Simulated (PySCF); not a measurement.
# C4H10O3Si: a tour of settings, part 2 of 3

PySCF 2.14.0. Atoms count from 0. Earlier steps stand in the parts before.

## 4. J couplings: B97-2/pcSseg-0

Job settings and geometry (Å):

```
{"job": {"kind": "j", "xc": "B97-2", "basis": "pcSseg-0", "scf": {"level_shift": 2.0, "max_cycle": 84}}, "charge": 0, "multiplicity": 1}
C     -3.034652     0.960007     0.426085
O     -1.910965     0.134724     0.273664
C     -1.562214    -0.090322    -1.077245
Si    -0.039698    -1.228324    -1.041176
O      1.171049    -0.187776    -0.595715
C      2.417801    -0.597123    -0.369528
C      3.319969     0.526862     0.053711
O      2.750425    -1.742211    -0.503781
H     -2.864003     1.951100    -0.014637
H     -3.919610     0.515342    -0.048090
H     -3.209190     1.063717     1.495403
H     -2.393873    -0.575499    -1.604318
H     -1.375211     0.866094    -1.584372
H     -0.203853    -2.265831    -0.033840
H      0.262139    -1.746277    -2.375460
H      2.900389     1.010896     0.932680
H      3.369198     1.264075    -0.744869
H      4.313540     0.146864     0.270313
```

Method: B97-2/pcSseg-0 indirect spin-spin coupling, non-relativistic, gas phase.

Standard output:

```text
final grid: 144104 points
cycle   1  E = -671.6019998344  dE =  1.530e+00  |g| = 1.576e+00  |ddm| = 3.878e+00
cycle   2  E = -672.1123014279  dE = -5.103e-01  |g| = 5.720e-01  |ddm| = 1.085e+00
cycle   3  E = -672.1907091449  dE = -7.841e-02  |g| = 3.576e-01  |ddm| = 4.416e-01
cycle   4  E = -672.2204947686  dE = -2.979e-02  |g| = 2.543e-01  |ddm| = 2.949e-01
cycle   5  E = -672.2361124856  dE = -1.562e-02  |g| = 1.809e-01  |ddm| = 2.093e-01
cycle   6  E = -672.2438553998  dE = -7.743e-03  |g| = 1.355e-01  |ddm| = 1.556e-01
cycle   7  E = -672.2481309404  dE = -4.276e-03  |g| = 1.030e-01  |ddm| = 1.123e-01
cycle   8  E = -672.2504834031  dE = -2.352e-03  |g| = 8.242e-02  |ddm| = 8.207e-02
cycle   9  E = -672.2519120897  dE = -1.429e-03  |g| = 6.622e-02  |ddm| = 6.153e-02
cycle  10  E = -672.2528413211  dE = -9.292e-04  |g| = 5.187e-02  |ddm| = 4.748e-02
cycle  11  E = -672.2533713121  dE = -5.300e-04  |g| = 4.320e-02  |ddm| = 3.510e-02
cycle  12  E = -672.2537134908  dE = -3.422e-04  |g| = 3.613e-02  |ddm| = 2.664e-02
cycle  13  E = -672.2539402169  dE = -2.267e-04  |g| = 3.027e-02  |ddm| = 2.080e-02
cycle  14  E = -672.2540955862  dE = -1.554e-04  |g| = 2.484e-02  |ddm| = 1.660e-02
cycle  15  E = -672.2541960732  dE = -1.005e-04  |g| = 2.078e-02  |ddm| = 1.306e-02
cycle  16  E = -672.2542638467  dE = -6.777e-05  |g| = 1.741e-02  |ddm| = 1.042e-02
cycle  17  E = -672.2543101538  dE = -4.631e-05  |g| = 1.455e-02  |ddm| = 8.378e-03
cycle  18  E = -672.2543415906  dE = -3.144e-05  |g| = 1.222e-02  |ddm| = 6.790e-03
cycle  19  E = -672.2543632970  dE = -2.171e-05  |g| = 1.023e-02  |ddm| = 5.526e-03
cycle  20  E = -672.2543783675  dE = -1.507e-05  |g| = 8.546e-03  |ddm| = 4.500e-03
cycle  21  E = -672.2543886919  dE = -1.032e-05  |g| = 7.167e-03  |ddm| = 3.700e-03
cycle  22  E = -672.2543958668  dE = -7.175e-06  |g| = 6.005e-03  |ddm| = 3.038e-03
cycle  23  E = -672.2544008580  dE = -4.991e-06  |g| = 5.034e-03  |ddm| = 2.515e-03
cycle  24  E = -672.2544043308  dE = -3.473e-06  |g| = 4.226e-03  |ddm| = 2.080e-03
cycle  25  E = -672.2544067694  dE = -2.439e-06  |g| = 3.541e-03  |ddm| = 1.717e-03
cycle  26  E = -672.2544084609  dE = -1.691e-06  |g| = 2.980e-03  |ddm| = 1.432e-03
cycle  27  E = -672.2544096511  dE = -1.190e-06  |g| = 2.507e-03  |ddm| = 1.192e-03
cycle  28  E = -672.2544104870  dE = -8.359e-07  |g| = 2.112e-03  |ddm| = 9.949e-04
cycle  29  E = -672.2544110760  dE = -5.890e-07  |g| = 1.781e-03  |ddm| = 8.298e-04
cycle  30  E = -672.2544114910  dE = -4.149e-07  |g| = 1.502e-03  |ddm| = 6.931e-04
cycle  31  E = -672.2544117837  dE = -2.927e-07  |g| = 1.269e-03  |ddm| = 5.788e-04
cycle  32  E = -672.2544119913  dE = -2.076e-07  |g| = 1.071e-03  |ddm| = 4.833e-04
cycle  33  E = -672.2544121381  dE = -1.468e-07  |g| = 9.043e-04  |ddm| = 4.045e-04
cycle  34  E = -672.2544122422  dE = -1.041e-07  |g| = 7.636e-04  |ddm| = 3.379e-04
cycle  35  E = -672.2544123162  dE = -7.397e-08  |g| = 6.445e-04  |ddm| = 2.828e-04
cycle  36  E = -672.2544123687  dE = -5.249e-08  |g| = 5.443e-04  |ddm| = 2.368e-04
cycle  37  E = -672.2544124059  dE = -3.725e-08  |g| = 4.603e-04  |ddm| = 1.992e-04
cycle  38  E = -672.2544124324  dE = -2.645e-08  |g| = 3.898e-04  |ddm| = 1.675e-04
cycle  39  E = -672.2544124512  dE = -1.879e-08  |g| = 3.309e-04  |ddm| = 1.411e-04
cycle  40  E = -672.2544124646  dE = -1.345e-08  |g| = 2.810e-04  |ddm| = 1.188e-04
cycle  41  E = -672.2544124743  dE = -9.654e-09  |g| = 2.384e-04  |ddm| = 1.000e-04
cycle  42  E = -672.2544124812  dE = -6.927e-09  |g| = 2.021e-04  |ddm| = 8.410e-05
cycle  43  E = -672.2544124862  dE = -4.954e-09  |g| = 1.713e-04  |ddm| = 7.094e-05
cycle  44  E = -672.2544124897  dE = -3.541e-09  |g| = 1.452e-04  |ddm| = 5.970e-05
cycle  45  E = -672.2544124923  dE = -2.545e-09  |g| = 1.229e-04  |ddm| = 5.019e-05
cycle  46  E = -672.2544124941  dE = -1.823e-09  |g| = 1.040e-04  |ddm| = 4.238e-05
cycle  47  E = -672.2544124954  dE = -1.309e-09  |g| = 8.816e-05  |ddm| = 3.585e-05
cycle  48  E = -672.2544124963  dE = -9.256e-10  |g| = 7.485e-05  |ddm| = 3.034e-05
cycle  49  E = -672.2544124970  dE = -6.710e-10  |g| = 6.374e-05  |ddm| = 2.571e-05
cycle  50  E = -672.2544124975  dE = -4.784e-10  |g| = 5.435e-05  |ddm| = 2.180e-05
cycle  51  E = -672.2544124978  dE = -3.529e-10  |g| = 4.626e-05  |ddm| = 1.846e-05
cycle  52  E = -672.2544124981  dE = -2.474e-10  |g| = 3.929e-05  |ddm| = 1.573e-05
cycle  53  E = -672.2544124982  dE = -1.837e-10  |g| = 3.342e-05  |ddm| = 1.330e-05
cycle  54  E = -672.2544124984  dE = -1.278e-10  |g| = 2.844e-05  |ddm| = 1.126e-05
level shift removed, Fock matrix diagonalised once more
converged SCF energy = -672.2544124984

Indirect spin-spin couplings (Hz)
  i      j    bonds     total        FC       PSO       DSO        SD
  0 C    1 O    1     26.241    26.609    -0.239    -0.130         -
  0 C    2 C    2     -5.689    -5.269    -0.394    -0.026         -
  0 C    3 Si   3    -18.916   -18.835    -0.077     0.052    -0.056
  0 C    4 O    4     -0.266    -0.270    -0.013     0.016         -
  0 C    5 C    5      0.212     0.247     0.008    -0.043         -
  0 C    8 H    1    139.100   137.555     0.678     0.867         -
  0 C    9 H    1    138.671   137.120     0.686     0.865         -
  0 C   10 H    1    154.400   152.954     0.617     0.830         -
  0 C   11 H    3      2.314     2.344    -0.013    -0.017         -
  0 C   12 H    3      1.993     2.004    -0.022     0.010         -
  0 C   13 H    4     -0.521    -0.373     0.064    -0.211         -
  0 C   14 H    4      2.013     2.224     0.086    -0.297         -
  1 O    2 C    1     32.188    33.185    -0.842    -0.156         -
  1 O    3 Si   2     21.465    21.628    -0.186     0.020     0.004
  1 O    5 C    4      0.176     0.169    -0.007     0.013         -
  1 O    8 H    2     -3.374    -2.881    -0.598     0.105         -
  1 O    9 H    2     -3.349    -2.851    -0.604     0.106         -
  1 O   10 H    2    -12.140   -11.457    -0.736     0.052         -
  1 O   11 H    2     -4.414    -3.588    -0.879     0.053         -
  1 O   12 H    2     -3.829    -3.025    -0.849     0.046         -
  1 O   13 H    3     -2.790    -2.633    -0.056    -0.102         -
  1 O   14 H    3    -10.499   -10.635    -0.068     0.204         -
  2 C    3 Si   1   -146.856  -146.831     1.737    -0.130    -1.631
  2 C    4 O    2    -14.630   -14.560    -0.044    -0.026         -
  2 C    5 C    3      5.002     5.052     0.010    -0.060         -
  2 C    6 C    4     -0.280    -0.258     0.012    -0.034         -
  2 C    7 O    4     -0.310    -0.332    -0.013     0.035         -
  2 C    8 H    3      2.187     2.173    -0.005     0.019         -
  2 C    9 H    3      2.022     2.008     0.000     0.014         -
  2 C   10 H    3     12.694    13.109     0.150    -0.565         -
  2 C   11 H    1    129.411   127.288     0.970     1.153         -
  2 C   12 H    1    140.098   138.098     0.827     1.173         -
  2 C   13 H    2      2.159     2.334    -0.061    -0.113         -
  2 C   14 H    2     13.811    13.961    -0.063    -0.087         -
  3 Si   4 O    1    -38.066   -34.223    -4.791     0.079     0.869
  3 Si   5 C    2      6.975     6.818     0.125     0.017     0.015
  3 Si   6 C    3     -4.893    -4.731    -0.093     0.060    -0.129
  3 Si   7 O    3      4.263     3.836     0.219     0.006     0.203
  3 Si   8 H    4      0.796     0.775    -0.089     0.154    -0.044
  3 Si   9 H    4      0.746     0.704    -0.049     0.143    -0.052
  3 Si  10 H    4     -0.261    -0.387    -0.071     0.183     0.014
  3 Si  11 H    2      0.785     0.734     0.170     0.007    -0.125
  3 Si  12 H    2      9.108     9.128     0.054     0.031    -0.106
  3 Si  13 H    1   -329.718  -330.734     1.273    -0.469     0.211
  3 Si  14 H    1   -286.146  -287.174     1.213    -0.452     0.266
  3 Si  15 H    4      0.335     0.346    -0.131     0.178    -0.059
  3 Si  16 H    4      0.436     0.443    -0.131     0.185    -0.060
  3 Si  17 H    4     -2.389    -2.472    -0.136     0.251    -0.033
  4 O    5 C    1     36.033    29.557     6.695    -0.219         -
  4 O    6 C    2    -31.151   -31.697     0.563    -0.017         -
  4 O   11 H    3     -5.675    -5.794    -0.066     0.185         -
  4 O   12 H    3     -0.648    -0.447    -0.068    -0.133         -
  4 O   13 H    2     -2.929    -2.988    -0.033     0.091         -
  4 O   14 H    2     -3.415    -3.445    -0.048     0.079         -
  4 O   15 H    3     -0.134    -0.169     0.124    -0.089         -
  4 O   16 H    3      0.119     0.078     0.110    -0.070         -
  4 O   17 H    3     -7.859    -8.108     0.022     0.227         -
  5 C    6 C    1    112.653   113.811    -1.465     0.307         -
  5 C    7 O    1     26.791    11.374    15.575    -0.158         -
  5 C   11 H    4      0.591     0.860     0.053    -0.322         -
  5 C   12 H    4     -0.505    -0.349     0.011    -0.168         -
  5 C   13 H    3      0.561     0.789    -0.201    -0.027         -
  5 C   14 H    3      0.358     0.602    -0.186    -0.058         -
  5 C   15 H    2    -10.487   -10.604    -0.045     0.161         -
  5 C   16 H    2    -10.390   -10.524    -0.029     0.163         -
  5 C   17 H    2     -6.597    -6.372    -0.329     0.105         -
  6 C    7 O    2     -6.782    -8.170     1.355     0.033         -
  6 C   15 H    1    130.542   128.217     1.514     0.811         -
  6 C   16 H    1    129.264   126.905     1.548     0.811         -
  6 C   17 H    1    133.728   131.481     1.465     0.781         -
  7 O   11 H    5      0.183     0.033     0.012     0.139         -
  7 O   13 H    4     -1.214    -1.303     0.173    -0.085         -
  7 O   14 H    4     -0.930    -1.050     0.180    -0.059         -
  7 O   15 H    3     -2.950    -3.413     0.218     0.245         -
  7 O   16 H    3     -2.963    -3.396     0.201     0.231         -
  7 O   17 H    3     -0.467    -1.048     0.578     0.003         -
  8 H    9 H    2     -7.993    -6.819     0.946    -2.120         -
  8 H   10 H    2    -10.183    -8.858     1.002    -2.327         -
  8 H   11 H    4      0.418     0.808     0.233    -0.623         -
  8 H   12 H    4      1.412     0.495    -0.699     1.615         -
  8 H   13 H    5     -0.592     0.122     0.342    -1.056         -
  8 H   14 H    5     -0.769    -0.136     0.251    -0.884         -
  8 H   17 H    8     -0.294    -0.000     0.178    -0.472         -
  9 H   10 H    2    -10.132    -8.799     1.006    -2.338         -
  9 H   11 H    4      1.355     0.509    -0.661     1.507         -
  9 H   12 H    4      0.491     0.821     0.195    -0.525         -
  9 H   13 H    5     -0.349     0.006     0.159    -0.514         -
  9 H   14 H    5     -0.665    -0.127     0.207    -0.745         -
  9 H   15 H    8     -0.294     0.000     0.160    -0.454         -
  9 H   16 H    8     -0.329     0.000     0.189    -0.518         -
  9 H   17 H    8     -0.412     0.000     0.251    -0.663         -
 10 H   11 H    4     -1.488    -0.363     0.633    -1.758         -
 10 H   12 H    4     -1.438    -0.333     0.625    -1.730         -
 10 H   13 H    5     -0.353    -0.025     0.139    -0.467         -
 10 H   14 H    5     -0.769     0.082     0.330    -1.180         -
 10 H   16 H    8     -0.232     0.000     0.118    -0.350         -
 10 H   17 H    8     -0.299     0.000     0.173    -0.472         -
 11 H   12 H    2    -10.416    -9.885     0.830    -1.361         -
 11 H   13 H    3     -0.636    -0.176     0.108    -0.568         -
 11 H   14 H    3     -0.062    -0.069    -0.062     0.070         -
 11 H   15 H    6     -0.548    -0.013     0.269    -0.804         -
 11 H   16 H    6     -0.488    -0.016     0.236    -0.708         -
 11 H   17 H    6     -0.574     0.036     0.342    -0.952         -
 12 H   13 H    3      2.444     4.104     0.498    -2.158         -
 12 H   14 H    3     -0.716    -0.374     0.075    -0.418         -
 12 H   17 H    6     -0.442    -0.005     0.263    -0.700         -
 13 H   14 H    2      6.114     7.897     0.072    -1.855         -
 13 H   16 H    5     -0.626     0.198     0.374    -1.197         -
 13 H   17 H    5     -0.583    -0.031     0.317    -0.869         -
 14 H   15 H    5     -0.631     0.197     0.365    -1.192         -
 14 H   17 H    5     -0.645    -0.044     0.336    -0.937         -
 15 H   16 H    2    -13.995   -13.020     1.200    -2.176         -
 15 H   17 H    2    -10.766    -9.453     1.141    -2.454         -
 16 H   17 H    2    -11.137    -9.853     1.148    -2.432         -
```

Wall time 30 s (1 thread of Arm Neoverse V1, shared host); peak memory 0.77 GiB.

Despite a large level shift, the SCF converged in 54 cycles.

This basis has no tight s functions, so the Fermi-contact terms are rough.

Couplings of 1 Hz or more over one to four bonds, nine at most for each number, with means over like pairs (isotopes 13C, 1H, 17O, 29Si):

```
   pair  bonds  J (Hz)  Fermi contact (Hz)  dihedral (°)
Si3–H13      1  -307.9              -309.0             –
 C2–Si3      1  -146.9              -146.8             –
  C0–H8      1   144.1               142.5             –
 C2–H11      1   134.8               132.7             –
 C6–H15      1   131.2               128.9             –
  C5–C6      1   112.7               113.8             –
 Si3–O4      1   -38.1               -34.2             –
  O4–C5      1    36.0                29.6             –
  O1–C2      1    32.2                33.2             –
  O4–C6      2   -31.2               -31.7             –
 O1–Si3      2    21.5                21.6             –
  C2–O4      2   -14.6               -14.6             –
H15–H16      2   -12.0               -10.8             –
H11–H12      2   -10.4                -9.9             –
  H8–H9      2    -9.4                -8.2             –
 C5–H15      2    -9.2                -9.2             –
 C2–H13      2     8.0                 8.1             –
 Si3–C5      2     7.0                 6.8             –
 C0–Si3      3   -18.9               -18.8          -180
 O1–H13      3    -6.6                -6.6             –
  C2–H8      3     5.6                 5.8             –
  C2–C5      3     5.0                 5.1           176
 Si3–C6      3    -4.9                -4.7          -179
 Si3–O7      3     4.3                 3.8             2
 O4–H11      3    -3.2                -3.1             –
 O4–H15      3    -2.6                -2.7             –
 C0–H11      3     2.2                 2.2           -60
 O7–H13      4    -1.1                -1.2             –
```

Means hide unlike values in this fixed geometry: C2–H13 from 2.2 to 13.8 Hz; O1–H13 from -10.5 to -2.8 Hz; C2–H8 from 2.0 to 12.7 Hz. They hold only if the pairs exchange fast.

The spin-dipole term was solved for some atoms only; pairs without it lack that part.

The response was solved for the nuclei of C, H, Si alone, so couplings that need other nuclei can be missing.

Quadrupole couplings from the field gradients of the same density:

```
atom  isotope  eQq/h (MHz)     η
  O1      17O         13.8  0.98
  O7      17O         10.4  0.16
  O4      17O       -9.568  0.04
```

(Part 2 of 3 ends here.)
